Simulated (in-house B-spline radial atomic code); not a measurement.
**Lv²³⁺: binding energies from hole states**

How tightly is each shell of Lv²³⁺ bound, and how much do the other electrons relax when one leaves?

The numbers are computed with in-house B-spline radial atomic code version 1 (Dirac-Hartree-Fock, average of configuration, Fermi nucleus, basis-set limit), except any that are marked as measured or tabulated.

## Step 1: Starting point

| Item | Value |
| --- | --- |
| element | livermorium (Z = 116) |
| charge | +23 |
| electrons | 93 |
| configuration | [Rn] 5f7 |
| Hamiltonian | Dirac-Coulomb |
| nucleus | Fermi, rms radius 6.123 fm |

The outer shells:

[Rn] 5f7
```
[Rn] core
5f [↑ ][↑ ][↑ ][↑ ][↑ ][↑ ][↑ ]
```

The boxes draw the filling by Hund's rule, which heavy ions in jj coupling don't follow; these runs average over all states of the configuration.

The configuration is taken from the isoelectronic series, and need not be the lowest at this charge.

Settings, as recorded:

```ini
Z = 116
electrons = 93.0
configuration = [Rn] 5f7
hamiltonian = dirac
method = hf
spin_polarised = False
nucleus = fermi
rms_radius = 6.122588435307758
mass_number = 293
atomic_mass = 293.204583
speed_of_light = 137.035999084
```

The reference is known from an earlier run: -52002.530113 hartree in all. Up to eight levels, counted from the top:

```csv
orbital,occupation,energy (eV),<r> (bohr)
5p3/2,4,-1117.17,0.5020
5d3/2,4,-927.17,0.5215
5d5/2,6,-885.02,0.5424
6s1/2,2,-688.41,0.7741
5f5/2,3,-661.10,0.5780
5f7/2,4,-650.80,0.5880
6p1/2,2,-630.54,0.7962
6p3/2,4,-535.00,0.9234
```

## Step 2: The 4f5/2 hole

In configurations, a minus sign after the shell means j = l − 1/2 and a plus sign j = l + 1/2; the count of electrons follows.

The settings differ from step 1 so:

```diff
@@ -1,4 +1,4 @@
 Z = 116
-electrons = 93.0
-configuration = [Rn] 5f7
+electrons = 92.0
+configuration = 1s2 2s2 2p6 3s2 3p6 3d10 4s2 4p6 4d10 4f-5 4f+8 5s2 5p6 5d10 5f7 6s2 6p6
 hamiltonian = dirac
```

Results of the run (chosen fields of its result record, rounded):

```text
{
  "status": "converged",
  "iterations": 9,
  "energy [hartree]": {"total": -51936.4293525, "kinetic": 77512.5796165, "nuclear": -144824.280503, "coulomb": 16065.7492215, "exact_exchange": -690.477687873},
  "breit [hartree]": {"gaunt": 102.2607, "retardation": -10.19461, "frequency_dependence": -2.984518},
  "qed [hartree]": {"uehling": -40.75066, "wichmann_kroll": 2.616916},
  "recoil [hartree]": 0.04416982,
  "orbitals [hartree, bohr; first row names the columns]": [
    ["name", "occ", "eps", "<r>"],
    ["1s1/2", 2.0, -7819.2492, 0.0091519],
    ["2s1/2", 2.0, -1646.0727, 0.037479],
    ["2p1/2", 2.0, -1607.5664, 0.028701],
    ["2p3/2", 4.0, -1118.0293, 0.042829],
    ["3s1/2", 2.0, -467.15404, 0.099977],
    ["3p1/2", 2.0, -447.71947, 0.092011],
    ["3p3/2", 4.0, -327.77765, 0.11706],
    ["3d3/2", 4.0, -296.89383, 0.099662],
    ["3d5/2", 6.0, -277.62582, 0.10635],
    ["4s1/2", 2.0, -154.78362, 0.21408],
    ["4p1/2", 2.0, -144.98992, 0.20913],
    ["4p3/2", 4.0, -109.8436, 0.25296],
    ["4d3/2", 4.0, -94.471413, 0.2439],
    ["4d5/2", 6.0, -89.134366, 0.25514],
    ["4f5/2", 5.0, -69.345462, 0.23352],
    ["4f7/2", 8.0, -67.778686, 0.239],
    ["5s1/2", 2.0, -58.253529, 0.41692],
    ["5p1/2", 2.0, -53.621947, 0.421],
    ["5p3/2", 4.0, -42.818859, 0.49755],
    ["5d3/2", 4.0, -35.785548, 0.51561],
    ["5d5/2", 6.0, -34.206369, 0.5358],
    ["5f5/2", 3.0, -25.894006, 0.56782],
    ["5f7/2", 4.0, -25.528088, 0.57649],
    ["6s1/2", 2.0, -26.602233, 0.76423],
    ["6p1/2", 2.0, -24.443759, 0.78504],
    ["6p3/2", 4.0, -20.803179, 0.90855]
  ],
  "sum_r [bohr^k]": {"-1": 1249.786, "1": 29.34071, "2": 16.28147},
  "energy_minus_base [hartree]": 66.1007605
}
```

Run time: 2 s. Hardware: 1 thread, shared host.

energy_minus_base is the energy less that of the reference run.

## Step 3: The 4f7/2 hole

Settings, as recorded:

```ini
Z = 116
electrons = 92.0
configuration = 1s2 2s2 2p6 3s2 3p6 3d10 4s2 4p6 4d10 4f-6 4f+7 5s2 5p6 5d10 5f7 6s2 6p6
hamiltonian = dirac
method = hf
spin_polarised = False
nucleus = fermi
rms_radius = 6.122588435307758
mass_number = 293
atomic_mass = 293.204583
speed_of_light = 137.035999084
```

Results of the run:

```text
{
  "status": "converged",
  "iterations": 9,
  "energy [hartree]": {"total": -51938.0203541, "kinetic": 77517.0430978, "nuclear": -144833.155103, "coulomb": 16068.6663164, "exact_exchange": -690.574664855},
  "breit [hartree]": {"gaunt": 102.2935, "retardation": -10.19466, "frequency_dependence": -2.983487},
  "qed [hartree]": {"uehling": -40.75036, "wichmann_kroll": 2.616896},
  "recoil [hartree]": 0.04416512,
  "orbitals [hartree, bohr; first row names the columns]": [
    ["name", "occ", "eps", "<r>"],
    ["1s1/2", 2.0, -7819.1703, 0.0091519],
    ["2s1/2", 2.0, -1645.9902, 0.037479],
    ["2p1/2", 2.0, -1607.4861, 0.028701],
    ["2p3/2", 4.0, -1117.9441, 0.042829],
    ["3s1/2", 2.0, -467.08402, 0.099979],
    ["3p1/2", 2.0, -447.70138, 0.092025],
    ["3p3/2", 4.0, -327.67294, 0.11706],
    ["3d3/2", 4.0, -296.95063, 0.099708],
    ["3d5/2", 6.0, -277.46638, 0.10632],
    ["4s1/2", 2.0, -154.75532, 0.2141],
    ["4p1/2", 2.0, -145.07047, 0.20915],
    ["4p3/2", 4.0, -109.78124, 0.25301],
    ["4d3/2", 4.0, -94.630203, 0.24384],
    ["4d5/2", 6.0, -89.001143, 0.25526],
    ["4f5/2", 6.0, -69.386409, 0.23384],
    ["4f7/2", 7.0, -67.707044, 0.23889],
    ["5s1/2", 2.0, -58.247895, 0.41696],
    ["5p1/2", 2.0, -53.632849, 0.42096],
    ["5p3/2", 4.0, -42.810551, 0.49763],
    ["5d3/2", 4.0, -35.797453, 0.51551],
    ["5d5/2", 6.0, -34.193455, 0.53596],
    ["5f5/2", 3.0, -25.921979, 0.5669],
    ["5f7/2", 4.0, -25.50192, 0.57732],
    ["6s1/2", 2.0, -26.600892, 0.76427],
    ["6p1/2", 2.0, -24.445251, 0.78502],
    ["6p3/2", 4.0, -20.800988, 0.90864]
  ],
  "sum_r [bohr^k]": {"-1": 1249.863, "1": 29.33897, "2": 16.28233},
  "energy_minus_base [hartree]": 64.5097589
}
```

It took 2 s on 1 thread, shared host.

## Step 4: The 5s hole

Settings, as recorded:

```ini
Z = 116
electrons = 92.0
configuration = 1s2 2s2 2p6 3s2 3p6 3d10 4s2 4p6 4d10 4f14 5s1 5p6 5d10 5f7 6s2 6p6
hamiltonian = dirac
method = hf
spin_polarised = False
nucleus = fermi
rms_radius = 6.122588435307758
mass_number = 293
atomic_mass = 293.204583
speed_of_light = 137.035999084
```

Results of the run:

```text
{
  "status": "converged",
  "iterations": 9,
  "energy [hartree]": {"total": -51946.4346458, "kinetic": 77471.3733954, "nuclear": -144850.562123, "coulomb": 16124.5254025, "exact_exchange": -691.771320362},
  "breit [hartree]": {"gaunt": 102.1827, "retardation": -10.17938, "frequency_dependence": -2.984561},
  "qed [hartree]": {"uehling": -40.68032, "wichmann_kroll": 2.612872},
  "recoil [hartree]": 0.04413624,
  "orbitals [hartree, bohr; first row names the columns]": [
    ["name", "occ", "eps", "<r>"],
    ["1s1/2", 2.0, -7818.5596, 0.0091518],
    ["2s1/2", 2.0, -1645.0828, 0.037477],
    ["2p1/2", 2.0, -1606.6755, 0.028698],
    ["2p3/2", 4.0, -1117.0271, 0.042825],
    ["3s1/2", 2.0, -465.95804, 0.099992],
    ["3p1/2", 2.0, -446.60514, 0.092019],
    ["3p3/2", 4.0, -326.61547, 0.11708],
    ["3d3/2", 4.0, -295.83985, 0.099708],
    ["3d5/2", 6.0, -276.44339, 0.10636],
    ["4s1/2", 2.0, -153.89163, 0.21463],
    ["4p1/2", 2.0, -144.21208, 0.2095],
    ["4p3/2", 4.0, -109.14305, 0.25347],
    ["4d3/2", 4.0, -93.9128, 0.24454],
    ["4d5/2", 6.0, -88.444129, 0.25595],
    ["4f5/2", 6.0, -68.586012, 0.23498],
    ["4f7/2", 8.0, -66.972077, 0.24025],
    ["5s1/2", 1.0, -58.06014, 0.4197],
    ["5p1/2", 2.0, -53.202754, 0.42259],
    ["5p3/2", 4.0, -42.523298, 0.5],
    ["5d3/2", 4.0, -35.608655, 0.51793],
    ["5d5/2", 6.0, -34.034118, 0.53833],
    ["5f5/2", 3.0, -25.789004, 0.57024],
    ["5f7/2", 4.0, -25.397045, 0.57992],
    ["6s1/2", 2.0, -26.513973, 0.76509],
    ["6p1/2", 2.0, -24.385355, 0.78675],
    ["6p3/2", 4.0, -20.747039, 0.91058]
  ],
  "sum_r [bohr^k]": {"-1": 1250.01, "1": 29.26217, "2": 16.26829},
  "energy_minus_base [hartree]": 56.0954672
}
```

Wall time 2 s (1 thread, shared host).

## Step 5: The 5p1/2 hole

The settings differ from step 4 so:

```diff
@@ -2,3 +2,3 @@
 electrons = 92.0
-configuration = 1s2 2s2 2p6 3s2 3p6 3d10 4s2 4p6 4d10 4f14 5s1 5p6 5d10 5f7 6s2 6p6
+configuration = 1s2 2s2 2p6 3s2 3p6 3d10 4s2 4p6 4d10 4f14 5s2 5p-1 5p+4 5d10 5f7 6s2 6p6
 hamiltonian = dirac
```

Results of the run:

```text
{
  "status": "converged",
  "iterations": 9,
  "energy [hartree]": {"total": -51951.0417835, "kinetic": 77477.2118079, "nuclear": -144860.881819, "coulomb": 16124.7603711, "exact_exchange": -692.132144001},
  "breit [hartree]": {"gaunt": 102.1225, "retardation": -10.17858, "frequency_dependence": -2.990068},
  "qed [hartree]": {"uehling": -40.72326, "wichmann_kroll": 2.614859},
  "recoil [hartree]": 0.04433421,
  "orbitals [hartree, bohr; first row names the columns]": [
    ["name", "occ", "eps", "<r>"],
    ["1s1/2", 2.0, -7818.69, 0.0091517],
    ["2s1/2", 2.0, -1645.144, 0.037476],
    ["2p1/2", 2.0, -1606.664, 0.028699],
    ["2p3/2", 4.0, -1117.0537, 0.042824],
    ["3s1/2", 2.0, -465.99372, 0.099978],
    ["3p1/2", 2.0, -446.56423, 0.09203],
    ["3p3/2", 4.0, -326.61929, 0.11708],
    ["3d3/2", 4.0, -295.82787, 0.099706],
    ["3d5/2", 6.0, -276.44265, 0.10636],
    ["4s1/2", 2.0, -153.93877, 0.21442],
    ["4p1/2", 2.0, -144.14095, 0.20972],
    ["4p3/2", 4.0, -109.1532, 0.25354],
    ["4d3/2", 4.0, -93.879279, 0.24446],
    ["4d5/2", 6.0, -88.444001, 0.25599],
    ["4f5/2", 6.0, -68.56268, 0.23494],
    ["4f7/2", 8.0, -66.964684, 0.24028],
    ["5s1/2", 2.0, -57.811113, 0.41838],
    ["5p1/2", 1.0, -53.433247, 0.42412],
    ["5p3/2", 4.0, -42.615099, 0.49945],
    ["5d3/2", 4.0, -35.506098, 0.51874],
    ["5d5/2", 6.0, -34.059619, 0.53805],
    ["5f5/2", 3.0, -25.753355, 0.57085],
    ["5f7/2", 4.0, -25.40544, 0.57975],
    ["6s1/2", 2.0, -26.536965, 0.76594],
    ["6p1/2", 2.0, -24.356953, 0.786],
    ["6p3/2", 4.0, -20.756846, 0.91039]
  ],
  "sum_r [bohr^k]": {"-1": 1250.101, "1": 29.25828, "2": 16.26315},
  "energy_minus_base [hartree]": 51.4883295
}
```

It took 2.1 s on 1 thread, shared host.

Radial density 4πr²n(r) and radial functions P(r) = rR(r):

```
r (bohr)      4πr²n    5p3/2    5f7/2
 0.00113      104.4   0.0106   0.0000
 0.00172      145.4   0.0220   0.0000
 0.00261      187.0   0.0443   0.0000
 0.00397      216.5   0.0872   0.0000
 0.00602      217.9   0.1632   0.0001
 0.00915      193.2   0.2857   0.0005
  0.0139      181.4   0.4445   0.0024
  0.0211      216.6   0.5622   0.0099
  0.0321      234.0   0.4499   0.0385
  0.0487      197.9  -0.0718   0.1288
  0.0740      234.9  -0.7036   0.3543
   0.112      203.4  -0.4249   0.7188
   0.171      179.5   0.8387   0.9004
   0.259      148.9   0.5974   0.2560
   0.394      75.17  -1.3586  -1.0465
   0.598      53.78  -1.4552  -1.4700
   0.909      19.44  -0.3497  -0.6861
    1.38      1.617  -0.0174  -0.0975
    2.10   0.005374  -0.0001  -0.0024
    3.19  1.359e-07   0.0000   0.0000
```

On the record's full grid the radial density has clear maxima near r = 0.0049, 0.026, 0.091, 0.21 bohr.

X-ray form factor of the spherical density:

```
sinθ/λ (1/Å)  f (electrons)
           0         92.000
         0.1         90.819
         0.2         87.470
         0.3         82.481
         0.4         76.546
         0.6         64.394
         0.8         54.296
           1         46.731
         1.4         36.368
         1.8         29.207
         2.5         20.489
           4         12.574
           6          8.087
```

## Step 6: The 5p3/2 hole

Settings, as recorded:

```ini
Z = 116
electrons = 92.0
configuration = 1s2 2s2 2p6 3s2 3p6 3d10 4s2 4p6 4d10 4f14 5s2 5p-2 5p+3 5d10 5f7 6s2 6p6
hamiltonian = dirac
method = hf
spin_polarised = False
nucleus = fermi
rms_radius = 6.122588435307758
mass_number = 293
atomic_mass = 293.204583
speed_of_light = 137.035999084
```

Results of the run:

```text
{
  "status": "converged",
  "iterations": 9,
  "energy [hartree]": {"total": -51961.5908669, "kinetic": 77527.8799438, "nuclear": -144939.122212, "coulomb": 16142.2671218, "exact_exchange": -692.615719979},
  "breit [hartree]": {"gaunt": 102.2247, "retardation": -10.17978, "frequency_dependence": -2.968237},
  "qed [hartree]": {"uehling": -40.74657, "wichmann_kroll": 2.616609},
  "recoil [hartree]": 0.04414833,
  "orbitals [hartree, bohr; first row names the columns]": [
    ["name", "occ", "eps", "<r>"],
    ["1s1/2", 2.0, -7818.1984, 0.0091518],
    ["2s1/2", 2.0, -1644.8227, 0.037477],
    ["2p1/2", 2.0, -1606.3827, 0.028699],
    ["2p3/2", 4.0, -1116.7363, 0.042826],
    ["3s1/2", 2.0, -465.72163, 0.099985],
    ["3p1/2", 2.0, -446.34318, 0.092021],
    ["3p3/2", 4.0, -326.34507, 0.1171],
    ["3d3/2", 4.0, -295.57775, 0.099712],
    ["3d5/2", 6.0, -276.17804, 0.10637],
    ["4s1/2", 2.0, -153.6996, 0.21449],
    ["4p1/2", 2.0, -143.98571, 0.20954],
    ["4p3/2", 4.0, -108.91503, 0.25394],
    ["4d3/2", 4.0, -93.695517, 0.24469],
    ["4d5/2", 6.0, -88.224071, 0.25612],
    ["4f5/2", 6.0, -68.360271, 0.23514],
    ["4f7/2", 8.0, -66.743733, 0.24041],
    ["5s1/2", 2.0, -57.734183, 0.41829],
    ["5p1/2", 2.0, -53.215971, 0.42274],
    ["5p3/2", 3.0, -42.544728, 0.50208],
    ["5d3/2", 4.0, -35.535365, 0.51852],
    ["5d5/2", 6.0, -33.892979, 0.5393],
    ["5f5/2", 3.0, -25.720366, 0.57158],
    ["5f7/2", 4.0, -25.306122, 0.58155],
    ["6s1/2", 2.0, -26.497137, 0.7672],
    ["6p1/2", 2.0, -24.359505, 0.78776],
    ["6p3/2", 4.0, -20.724072, 0.90954]
  ],
  "sum_r [bohr^k]": {"-1": 1250.776, "1": 29.21206, "2": 16.22468},
  "energy_minus_base [hartree]": 40.9392461
}
```

Run time: 2 s. Hardware: 1 thread, shared host.

## Step 7: The 5d3/2 hole

Settings, as recorded:

```ini
Z = 116
electrons = 92.0
configuration = 1s2 2s2 2p6 3s2 3p6 3d10 4s2 4p6 4d10 4f14 5s2 5p6 5d-3 5d+6 5f7 6s2 6p6
hamiltonian = dirac
method = hf
spin_polarised = False
nucleus = fermi
rms_radius = 6.122588435307758
mass_number = 293
atomic_mass = 293.204583
speed_of_light = 137.035999084
```

Results of the run:

```text
{
  "status": "converged",
  "iterations": 9,
  "energy [hartree]": {"total": -51968.5673546, "kinetic": 77535.7089686, "nuclear": -144956.368321, "coulomb": 16145.450137, "exact_exchange": -693.358139018},
  "breit [hartree]": {"gaunt": 102.2566, "retardation": -10.18904, "frequency_dependence": -2.982192},
  "qed [hartree]": {"uehling": -40.74633, "wichmann_kroll": 2.616636},
  "recoil [hartree]": 0.04416838,
  "orbitals [hartree, bohr; first row names the columns]": [
    ["name", "occ", "eps", "<r>"],
    ["1s1/2", 2.0, -7818.0742, 0.0091519],
    ["2s1/2", 2.0, -1644.7802, 0.037477],
    ["2p1/2", 2.0, -1606.2989, 0.028699],
    ["2p3/2", 4.0, -1116.7157, 0.042825],
    ["3s1/2", 2.0, -465.69847, 0.099982],
    ["3p1/2", 2.0, -446.30233, 0.092021],
    ["3p3/2", 4.0, -326.32828, 0.11709],
    ["3d3/2", 4.0, -295.52454, 0.09972],
    ["3d5/2", 6.0, -276.15456, 0.10636],
    ["4s1/2", 2.0, -153.68007, 0.21446],
    ["4p1/2", 2.0, -143.92457, 0.20957],
    ["4p3/2", 4.0, -108.91, 0.25368],
    ["4d3/2", 4.0, -93.618394, 0.245],
    ["4d5/2", 6.0, -88.198646, 0.25613],
    ["4f5/2", 6.0, -68.3075, 0.23512],
    ["4f7/2", 8.0, -66.710612, 0.24044],
    ["5s1/2", 2.0, -57.799025, 0.41858],
    ["5p1/2", 2.0, -53.090046, 0.42258],
    ["5p3/2", 4.0, -42.516657, 0.5],
    ["5d3/2", 3.0, -35.518668, 0.51839],
    ["5d5/2", 6.0, -33.965945, 0.53904],
    ["5f5/2", 3.0, -25.613534, 0.57255],
    ["5f7/2", 4.0, -25.322979, 0.58148],
    ["6s1/2", 2.0, -26.498095, 0.76705],
    ["6p1/2", 2.0, -24.332481, 0.78855],
    ["6p3/2", 4.0, -20.732701, 0.91146]
  ],
  "sum_r [bohr^k]": {"-1": 1250.925, "1": 29.19757, "2": 16.20572},
  "energy_minus_base [hartree]": 33.9627584
}
```

Wall time 2 s (1 thread, shared host).

## Step 8: The 5d5/2 hole

Settings, as recorded:

```ini
Z = 116
electrons = 92.0
configuration = 1s2 2s2 2p6 3s2 3p6 3d10 4s2 4p6 4d10 4f14 5s2 5p6 5d-4 5d+5 5f7 6s2 6p6
hamiltonian = dirac
method = hf
spin_polarised = False
nucleus = fermi
rms_radius = 6.122588435307758
mass_number = 293
atomic_mass = 293.204583
speed_of_light = 137.035999084
```

Results of the run:

```text
{
  "status": "converged",
  "iterations": 9,
  "energy [hartree]": {"total": -51970.1053872, "kinetic": 77540.3953854, "nuclear": -144966.343832, "coulomb": 16149.3119052, "exact_exchange": -693.468845391},
  "breit [hartree]": {"gaunt": 102.2752, "retardation": -10.18905, "frequency_dependence": -2.980962},
  "qed [hartree]": {"uehling": -40.746, "wichmann_kroll": 2.616616},
  "recoil [hartree]": 0.04416327,
  "orbitals [hartree, bohr; first row names the columns]": [
    ["name", "occ", "eps", "<r>"],
    ["1s1/2", 2.0, -7817.986, 0.0091519],
    ["2s1/2", 2.0, -1644.7044, 0.037477],
    ["2p1/2", 2.0, -1606.2372, 0.0287],
    ["2p3/2", 4.0, -1116.6283, 0.042826],
    ["3s1/2", 2.0, -465.64285, 0.099983],
    ["3p1/2", 2.0, -446.25417, 0.092021],
    ["3p3/2", 4.0, -326.27067, 0.11709],
    ["3d3/2", 4.0, -295.49542, 0.099711],
    ["3d5/2", 6.0, -276.08474, 0.10637],
    ["4s1/2", 2.0, -153.63157, 0.21447],
    ["4p1/2", 2.0, -143.90382, 0.20954],
    ["4p3/2", 4.0, -108.85739, 0.2537],
    ["4d3/2", 4.0, -93.614572, 0.24471],
    ["4d5/2", 6.0, -88.127473, 0.25647],
    ["4f5/2", 6.0, -68.276618, 0.23517],
    ["4f7/2", 8.0, -66.655592, 0.24045],
    ["5s1/2", 2.0, -57.772936, 0.41864],
    ["5p1/2", 2.0, -53.189241, 0.42299],
    ["5p3/2", 4.0, -42.423187, 0.50011],
    ["5d3/2", 4.0, -35.514213, 0.5188],
    ["5d5/2", 5.0, -33.934118, 0.53898],
    ["5f5/2", 3.0, -25.688155, 0.57215],
    ["5f7/2", 4.0, -25.235727, 0.58231],
    ["6s1/2", 2.0, -26.486533, 0.76732],
    ["6p1/2", 2.0, -24.345127, 0.78811],
    ["6p3/2", 4.0, -20.721044, 0.91195]
  ],
  "sum_r [bohr^k]": {"-1": 1251.011, "1": 29.18462, "2": 16.19194},
  "energy_minus_base [hartree]": 32.4247258
}
```

Wall time 2 s (1 thread, shared host).

## Step 9: What the holes cost

| hole | ΔSCF (eV) | −ε of the parent (eV) | −ε less ΔSCF (eV) |
| --- | --- | --- | --- |
| 4f5/2 | 1798.69 | 1812.44 | 13.75 |
| 4f7/2 | 1755.40 | 1768.67 | 13.27 |
| 5s | 1526.44 | 1531.09 | 4.66 |
| 5p1/2 | 1401.07 | 1405.68 | 4.61 |
| 5p3/2 | 1114.01 | 1117.17 | 3.16 |
| 5d3/2 | 924.17 | 927.17 | 3.00 |
| 5d5/2 | 882.32 | 885.02 | 2.70 |

**Reading.** Every ΔSCF value lies below −ε, since the other electrons relax into the hole: by 13.7 eV for 4f5/2 and 2.70 eV for 5d5/2. The spin-orbit splitting of the 4f hole is 43.29 eV. Two partly filled shells share a symmetry and can mix in the average, which may lower the energy, in these hole states: 4f5/2; 4f7/2. Values are for the free ion, measured from the vacuum level.
